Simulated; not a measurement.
This script for an atomisation energy of CH₅SbSe, SMILES [CH3][SbH][SeH] with the program through its Python package holds a mistake.

Script `tae_ch5sbse.py`:
```python
"""Energy to split CH5SbSe into its atoms."""

from collections import Counter

import dft as az
from ase import Atoms


def energy(molecule, charge=0, unpaired=0):
    calc = (
        molecule.calculation()
        .basis(gaussian="x2c-TZVPPall")
        .functional("r2scan0")
    )
    if charge:
        calc = calc.charge(charge)
    if unpaired:
        calc = calc.spin("collinear", total=unpaired)
    return calc.run().report()["free_energy_ev"]


def main() -> None:
    atoms = Atoms(["C", "Sb", "Se", "H", "H", "H", "H", "H"], positions=[
        (-0.3434, 1.1788, -0.3715),
        (0.9238, -0.4741, -0.6392),
        (0.4895, -1.2461, 1.7799),
        (0.1729, 1.9902, 0.2602),
        (-1.3365, 0.8832, 0.0718),
        (-0.6123, 1.6876, -1.3752),
        (-0.3602, -1.4688, -1.2438),
        (1.1585, -2.608, 1.462),
    ])
    molecule = az.Crystal.molecule_from_ase(atoms)

    # unpaired electrons of the ground-state atoms
    unpaired = {"C": 2, "Sb": 3, "Se": 2, "H": 1}
    counts = Counter(site.symbol for site in molecule.cartesian_sites)
    atom_energy = {s: energy(az.Crystal.molecule().atom(s, (0, 0, 0)), 0, unpaired[s]) for s in counts}
    whole = energy(molecule, 0, 0)
    for s, e in atom_energy.items():
        print(f"{s:2s} x{counts[s]}  {e:14.5f} eV")
    print(f"CH5SbSe: {whole:.5f} eV")
    split = sum(counts[s] * e for s, e in atom_energy.items()) - whole
    print(f"atomisation energy (no zero-point term): {split:.3f} eV, {split / sum(counts.values()):.3f} eV an atom")


if __name__ == "__main__":
    main()
```

```console
$ python tae_ch5sbse.py
Traceback (most recent call last):
  File "tae_ch5sbse.py", line 48, in <module>
    main()
    ~~~~^^
  File "tae_ch5sbse.py", line 38, in main
    atom_energy = {s: energy(az.Crystal.molecule().atom(s, (0, 0, 0)), 0, unpaired[s]) for s in counts}
                      ~~~~~~^^^^^^^^^^^^^^^^^^^^^^^^^^^^^^^^^^^^^^^^^^^^^^^^^^^^^^^^^^
  File "tae_ch5sbse.py", line 19, in energy
    return calc.run().report()["free_energy_ev"]
           ~~~~~~~~~~~~~~~~~^^
TypeError: 'dict' object is not callable
```

Why does it end like this?

The fault: report is a dict, not a method. The change:

```diff
--- before
+++ after
@@ -18,3 +18,3 @@
         calc = calc.spin("collinear", total=unpaired)
-    return calc.run().report()["free_energy_ev"]
+    return calc.run().report["free_energy_ev"]
```

With that change:

`python tae_ch5sbse.py` gives:
```text
C  x1     -1029.92964 eV
Sb x1   -176353.41858 eV
Se x1    -66117.76124 eV
H  x5       -13.60234 eV
CH5SbSe: -243592.73736 eV
atomisation energy (no zero-point term): 23.616 eV, 2.952 eV an atom
```

What to keep in mind:
- Total energies depend on the basis set; only differences at equal settings carry meaning.
- The geometry is a force-field or estimated start, not a minimum of this method, and the basis set is short of its limit. All parts are taken at fixed geometry, without zero-point energy.
- The spin-orbit lowering of heavy atoms is left out.
- Timing: 25 s on 1 thread of Arm Neoverse V1, with other jobs on the host, peak memory 0.63 GiB.
